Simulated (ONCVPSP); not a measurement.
**An ONCV potential for Cu, from input to tests**

Aim: build the potential from the settings below, then test how well it stands in for the atom: other configurations, scattering, ghost states and the plane-wave cutoff that it needs.

Program: ONCVPSP 4.0.1.1 (patched build). Reference atom: PBE, scalar-relativistic, spherical and spin-unpolarised. All values are calculated.

**1. The atom and the settings**

The settings as typed:

| Property | Result |
| --- | --- |
| element | copper (Cu, Z = 29) |
| type | optimised norm-conserving Vanderbilt (ONCV) |
| frozen core | [Ar] |
| valence charge | 11 |
| reference configuration | 3d10 4s1 |
| partial waves | 4s: rc 2.55 bohr, ncon 3, nbas 8, qcut 2.5 1/bohr, 1 projector; p scattering state at 0.05 Ha: rc 2.60 bohr, ncon 5, nbas 9, qcut 3.8 1/bohr, 2 projectors, debl 2.1 Ha; 3d: rc 1.35 bohr, ncon 4, nbas 8, qcut 14 1/bohr, local |
| local potential | the d channel |
| core correction | Teter function, fcfact 3.25, rcfact 1.65 |

The outer shells as boxes (Hund's rule for the drawing; the calculation is spin-unpolarised):

```
[Ar] core
3d [↑↓][↑↓][↑↓][↑↓][↑↓]
4s [↑ ]
```

An earlier all-electron run gives the scale for the radii.

All-electron outer shells of the reference configuration (PBE, scalar-relativistic, ld1.x):

```json
{"shell": "3p", "level (eV)": "-72.14", "outermost node (bohr)": "0.26", "outermost maximum (bohr)": "0.62"}
{"shell": "3d", "level (eV)": "-5.04", "outermost node (bohr)": "–", "outermost maximum (bohr)": "0.60"}
{"shell": "4s", "level (eV)": "-4.61", "outermost node (bohr)": "0.89", "outermost maximum (bohr)": "2.27"}
{"shell": "4p", "level (eV)": "-0.70", "outermost node (bohr)": "0.97", "outermost maximum (bohr)": "3.65"}
```

**2. The generation run**

File Cu.dat:

```
# ATOM AND REFERENCE CONFIGURATION
# atsym  z   nc   nv     iexc    psfile
  Cu 29.00    5    2        4      upf
#
#   n    l    f
    1    0    2.00
    2    0    2.00
    2    1    6.00
    3    0    2.00
    3    1    6.00
    3    2   10.00
    4    0    1.00
#
# PSEUDOPOTENTIAL AND OPTIMIZATION
# lmax
    2
#
#   l,   rc,      ep,       ncon, nbas, qcut
    0    2.55    0.00    3    8    2.50
    1    2.60    0.05    5    9    3.80
    2    1.35    0.00    4    8   14.00
#
# LOCAL POTENTIAL
# lloc, lpopt,  rc(5),   dvloc0
    2    5    1.35    0.00
#
# VANDERBILT-KLEINMAN-BYLANDER PROJECTORs
# l, nproj, debl
    0    1    0.50
    1    2    2.10
    2    0    0.60
#
# MODEL CORE CHARGE
# icmod, fcfact, rcfact
    3    3.25    1.65
#
# LOG DERIVATIVE ANALYSIS
# epsh1, epsh2, depsh
   -2.00    5.00    0.02
#
# OUTPUT GRID
# rlmax, drl
    6.00    0.01
#
# TEST CONFIGURATIONS
# ncnf
    4
# nvcnf
#   n    l    f
    2
    3    2   10.00
    4    0    0.00
#
    2
    3    2    9.00
    4    0    0.00
#
    2
    3    2    8.00
    4    0    0.00
#
    2
    3    2    9.00
    4    0    1.00
#
```

Started as:

```
$ oncvpsp.x < Cu.dat > Cu.out
```

The output, Cu.out (without the consistency checks and plot data):

```text
ONCVPSP  (Optimized Norm-Conservinng Vanderbilt PSeudopotential)
scalar-relativistic version 4.0.1.1, modified

#   n    l    f        energy (Ha)
    1    0    2.00    -3.2527452E+02
    2    0    2.00    -3.9045224E+01
    2    1    6.00    -3.3698282E+01
    3    0    2.00    -4.2152924E+00
    3    1    6.00    -2.6512387E+00
    3    2   10.00    -1.8516466E-01
    4    0    1.00    -1.6941097E-01

Reference configufation results
  iterations    31
  all-electron total energy (Ha)   -1.65484922D+03

Begin loop to  construct optimized pseudo wave functions
and semi-local pseudopoentials for all angular momenta

Calculating optimized projector #   1

 for l=   0

    Fraction of norm inside rc  0.438730
    Optimizing pswf for qcut=   2.50 a_B^-1,  ecut=   3.12 Ha
    Residual kinetic energy error=  7.71D-04 Ha

    Energy error per electron        Cutoff
         Ha          eV             Ha
         0.01000     0.27211        0.81
         0.00100     0.02721        2.92
         0.00010     0.00272       24.65
         0.00001     0.00027       42.45

WARNING wellstate: moderately localized bound state found for n= 4 l=  1
WARNING scattering state with energy  0.05000000
WARNING will be used for the first projector

   Wellstate for l =  1  n =  4
     eigenvalue =   0.0500
     asymptotic potential =   0.5500
     half-point radius =  5.3860

   Wellstate for l =  1  n =  6
     eigenvalue =   2.1500
     asymptotic potential =   2.6500
     half-point radius =  4.3741

Calculating optimized projector #   1

 for l=   1

    Fraction of norm inside rc  0.331711
    Optimizing pswf for qcut=   3.80 a_B^-1,  ecut=   7.22 Ha
    Residual kinetic energy error=  2.67D-05 Ha

    Energy error per electron        Cutoff
         Ha          eV             Ha
         0.01000     0.27211        0.95
         0.00100     0.02721        3.54
         0.00010     0.00272        6.12
         0.00001     0.00027       11.73

Calculating optimized projector #   2

 for l=   1

    Fraction of norm inside rc  0.196890
    Optimizing pswf for qcut=   3.80 a_B^-1,  ecut=   7.22 Ha
    Residual kinetic energy error=  6.12D-04 Ha

    Energy error per electron        Cutoff
         Ha          eV             Ha
         0.01000     0.27211        5.49
         0.00100     0.02721        7.03
         0.00010     0.00272       14.55
         0.00001     0.00027       34.46

Calculating optimized projector #   1

 for l=   2

    Fraction of norm inside rc  0.767557
    Optimizing pswf for qcut=  14.00 a_B^-1,  ecut=  97.97 Ha
    Residual kinetic energy error=  9.84D-06 Ha

    Energy error per electron        Cutoff
         Ha          eV             Ha
         0.01000     0.27211       55.31
         0.00100     0.02721       66.31
         0.00010     0.00272       76.13
         0.00001     0.00027       94.96

Construct Vanderbilt / Kleinmman-Bylander projectors

B matrix Hermiticity error, ll=   1
   1   2   -6.4426E-05

  Orthonormal projector coefficients  7.8026E+00  3.4574E-01

Model core correction analysis
  based on d2Exc/dn_idn_j

d2excae - all-electron derivatives

   -2.460790D-02   -7.274296D-03
   -7.272240D-03   -3.482237D-02

d2excps - pseudofunction derivatives with no core correction

   -3.910283D-02   -8.503346D-03
   -8.500800D-03   -3.467917D-02

rms 2nd derivative error    7.299715E-03

rmatch, rhocmatch    0.7481   19.9566

Teter function model core charge with specified parameters

d2excps - pseudofunction derivatives with core correction

   -2.551136D-02   -7.532097D-03
   -7.529603D-03   -3.411369D-02

rms 2nd derivative error    6.023244E-04

Pseudoatom total energy  -49.393416

Diagnostic tests using Vanderbilt-Kleinman-Bylander pseudopotentials
  1 or more projectors used as specified by nproj input data

   l    rcore       rmatch      e in        delta e   norm test  slope test

   0   2.5500790   2.6275049  -0.1694110   0.0000440   1.0000404   1.0008959

   1   2.6118339   2.6911349   0.0500000   0.0000007   1.0000555   1.0000555
   1   2.6118339   2.6911349   2.1500000   0.0000201   1.0000901   1.0000901

   2   1.3525947   1.3936624  -0.1851647  -0.0000019   0.9999931   1.0000024

 Testing for bound ghosts
   n   l    E NL Schr. Eq   E Basis Diag.   E Cutoff

       0                       -8.153550     28.76  WARNING - GHOST(-)
   1   0       -0.169367       -0.166641     28.76

       1                       -0.572571     57.64  WARNING - GHOST(-)
       1                       -0.003076     57.64  WARNING - GHOST(-)

 Testing for highly-localized positive-energy ghosts
       l    <radius>/rc     E Basis Diag.   E Cutoff

Test configuration 0

   n   l     f        eae           eps        diff
   1   0  2.0000 -325.27451999
   2   0  2.0000  -39.04522397
   2   1  6.0000  -33.69828223
   3   0  2.0000   -4.21529237
   3   1  6.0000   -2.65123870
   3   2 10.0000   -0.18516466   -0.18516652   -1.86D-06
   4   0  1.0000   -0.16941097   -0.16936699    4.40D-05

    Total energies and differences
      AE_ref= -1.65484922D+03  AE_tst= -1.65484922D+03  dif=  0.00D+00
      PS_ref= -4.93934156D+01  PS_tst= -4.93934156D+01  dif= -7.82D-14
      PSP excitation error=  7.82D-14

Test configuration 1

   n   l     f        eae           eps        diff
   1   0  2.0000 -325.59186900
   2   0  2.0000  -39.35290449
   2   1  6.0000  -34.00678728
   3   0  2.0000   -4.53200588
   3   1  6.0000   -2.96913099
   3   2 10.0000   -0.50194273   -0.50309513   -1.15D-03

    Total energies and differences
      AE_ref= -1.65484922D+03  AE_tst= -1.65454971D+03  dif=  3.00D-01
      PS_ref= -4.93934156D+01  PS_tst= -4.90937866D+01  dif=  3.00D-01
      PSP excitation error= -1.16D-04

Test configuration 2

   n   l     f        eae           eps        diff
   1   0  2.0000 -326.21755518
   2   0  2.0000  -39.99094519
   2   1  6.0000  -34.64342349
   3   0  2.0000   -5.15541721
   3   1  6.0000   -3.58743895
   3   2  9.0000   -1.08881248   -1.10174191   -1.29D-02

    Total energies and differences
      AE_ref= -1.65484922D+03  AE_tst= -1.65376575D+03  dif=  1.08D+00
      PS_ref= -4.93934156D+01  PS_tst= -4.83039425D+01  dif=  1.09D+00
      PSP excitation error= -6.00D-03

Test configuration 3

psatom: WARNING lschvkbb convergence error n,l,iter=   3   2   3
ea(ii),et,emin,emax -1.851665E-01 -2.036832E-01 -2.036832E-01 -2.036832E-01
run_config: WARNING for fully non-local PS atom, stg. 1
 WARNING no output for configuration 4

Test configuration 4

   n   l     f        eae           eps        diff
   1   0  2.0000 -325.81263456
   2   0  2.0000  -39.59730067
   2   1  6.0000  -34.24885343
   3   0  2.0000   -4.75494132
   3   1  6.0000   -3.18662909
   3   2  9.0000   -0.69298089   -0.69260114    3.80D-04
   4   0  1.0000   -0.49961358   -0.50150619   -1.89D-03

    Total energies and differences
      AE_ref= -1.65484922D+03  AE_tst= -1.65442365D+03  dif=  4.26D-01
      PS_ref= -4.93934156D+01  PS_tst= -4.89679623D+01  dif=  4.25D-01
      PSP excitation error=  1.17D-04
```

Wall time 3.6 s (1 thread of Neoverse-N1, shared host).

Partial waves on a coarse radial grid (AE all-electron, PS pseudo):

```
r (bohr)    4s AE   4s PS
   0.130   0.1371  0.0348
   0.260   0.0371  0.0706
   0.390  -0.1718  0.1078
   0.520  -0.2520  0.1464
   0.650  -0.2111  0.1858
   0.780  -0.1055  0.2260
   0.910   0.0221  0.2669
   1.040   0.1479  0.3090
   1.170   0.2607  0.3521
   1.300   0.3564  0.3951
   1.430   0.4345  0.4364
   1.560   0.4960  0.4745
   1.690   0.5429  0.5087
   1.820   0.5769  0.5393
   1.950   0.6000  0.5665
   2.080   0.6139  0.5899
   2.210   0.6201  0.6073
   2.340   0.6200  0.6159
   2.470   0.6147  0.6143
   2.600   0.6051  0.6051
   2.730   0.5922  0.5922
   2.860   0.5767  0.5767
   2.990   0.5591  0.5591
   3.120   0.5401  0.5401
   3.250   0.5199  0.5199
   3.380   0.4991  0.4991
```

Densities times 4π (e/bohr³); a dash where the program caps the true core:

```
r (bohr)  pseudo valence  true core  model core
   0.130           1.021          –       62.62
   0.390           26.47      70.82       47.16
   0.650            27.9      30.35       26.31
   0.910           9.923      8.881       10.46
   1.170           3.668      2.129       2.731
   1.430            1.65     0.4909      0.3866
   1.690          0.8205     0.1141     0.01461
   1.950          0.4476    0.02706   0.0008409
   2.210          0.2653   0.006565   0.0007067
   2.470           0.165   0.001627   2.669e-07
   2.730          0.1049  0.0004105   6.063e-05
   2.990         0.06829  0.0001052   5.232e-06
   3.250         0.04519  2.734e-05   5.125e-06
```

**3. Transferability, from the output's test configurations**

1 test gave no usable energy difference (3d8 4s0).

Energies count from the reference configuration 3d10 4s1; the error is all-electron less pseudo.

```csv
valence configuration,charge,ΔE all-electron (eV),error AE − PS (meV)
3d10 4s0,+1,8.150,-3.2
3d9 4s0,+2,29.483,-163
3d9 4s1,+1,11.580,+3.2
```

**4. Does it scatter like the atom?**

Taken from the files of the generation run. The phase is arctan(r·R′/R) of the radial function R, unwrapped, with energies in Ha. A pole is an energy at which the radial function vanishes at the test radius. The pseudo phase is shifted by a multiple of π to meet the all-electron one at the reference energy. Levels narrower than the energy grid can be missing from the poles. The last column is the largest difference on the grid between −0.5 and +0.5 Ha.

```tsv
channel	radius (bohr)	reference (Ha)	poles AE	poles PS	window around the reference with phases within 0.05 rad (Ha)	largest difference near zero (rad)
s	2.58	-0.17	0.64, 4.57	0.52, 1.76	below 0.6	0.021
p	2.64	0.05	1.07, 4.82	-0.56, 1.07, 4.70	above -0.5	0.003
d	1.37	-0.19	0.51	0.57	-0.9 to 1.2	0.012
```

Phases (rad) along the scan:

```
E (Ha)    s AE    s PS    p AE    p PS
 -1.98   1.296   1.294   1.326   4.466
 -1.62   1.246   1.243   1.289   4.429
 -1.26   1.160   1.155   1.234   4.374
 -0.90   0.976   0.967   1.136   4.275
 -0.54   0.373   0.358   0.916   0.939
 -0.18  -0.911  -0.910   0.185   0.186
  0.18  -1.369  -1.379  -0.977  -0.977
  0.54  -1.539  -1.582  -1.364  -1.364
  0.90  -1.649  -1.904  -1.520  -1.520
  1.26  -1.760  -4.407  -1.621  -1.622
  1.62  -1.947  -4.670  -1.723  -1.723
  1.98  -2.532  -4.768  -1.886  -1.886
  2.34  -3.917  -4.859  -2.400  -2.400
  2.70  -4.370  -5.000  -3.913  -3.917
  3.06  -4.518  -5.395  -4.391  -4.394
  3.42  -4.593  -6.829  -4.535  -4.538
  3.78  -4.641  -7.470  -4.606  -4.610
  4.14  -4.677  -7.641  -4.651  -4.657
  4.50  -4.707  -7.719  -4.686  -4.694
  4.86  -4.734  -7.766  -4.716  -4.727
```

**5. Plane-wave cutoff and ghosts**

From the same output: the cutoffs (Ha) at which the residual kinetic energy of the hardest occupied pseudo-wave falls to 1 and 0.1 mHa per electron are 66 Ha and 76 Ha.

The program's own ghost test: GHOST(-) flagged for s at -221.9 eV, p at -15.6 eV (a further GHOST(-) flag falls on a real empty level of the atom); no localised positive-energy state flagged.

Cutoff (Ha) at which the first wave of each channel reaches a given error (Ha per electron):

```
  error     s     p     d
1.0e-02   0.8   1.0  55.3
3.2e-03   2.1   1.4  61.0
1.0e-03   2.9   3.5  66.3
3.2e-04   6.5   5.0  71.3
1.0e-04  24.7   6.1  76.1
3.2e-05  30.4   7.3  81.2
1.0e-05  42.5  11.7  95.0
```

**6. Outcome**

| quantity | value |
| --- | --- |
| cutoffs for 1 and 0.1 mHa per electron, occupied waves | 66 Ha and 76 Ha |
| bound ghosts | s at -221.87 eV, p at -15.58 eV |
| GHOST(+) flags | none at low energy |
| largest test error (AE − PS) | -163 meV, for 3d9 4s0 (1 test unsolved) |
| largest phase difference near zero energy, channels read | 0.021 rad |
| rms error of d²Exc/dn², without and with the model core | 7.30 and 0.60 mHa |

What this shows: A bound ghost (s, p) makes it unfit for use: electrons can fall into a state that the atom doesn't have. The worst unpolarised test, 3d9 4s0, is off by 163 meV on 29.5 eV; by total energies transferability rates as poor. Of the tests 1 gave no usable energy difference, which is a warning in itself. It counts as very hard, with 66 Ha needed at the looser tolerance. At the looser tolerance the 3d wave is the slowest; 4s needs 3 Ha. Near zero energy the phases of the channels with partial waves agree within 0.021 rad. These are tests on the free atom; a crystal test is still owed.
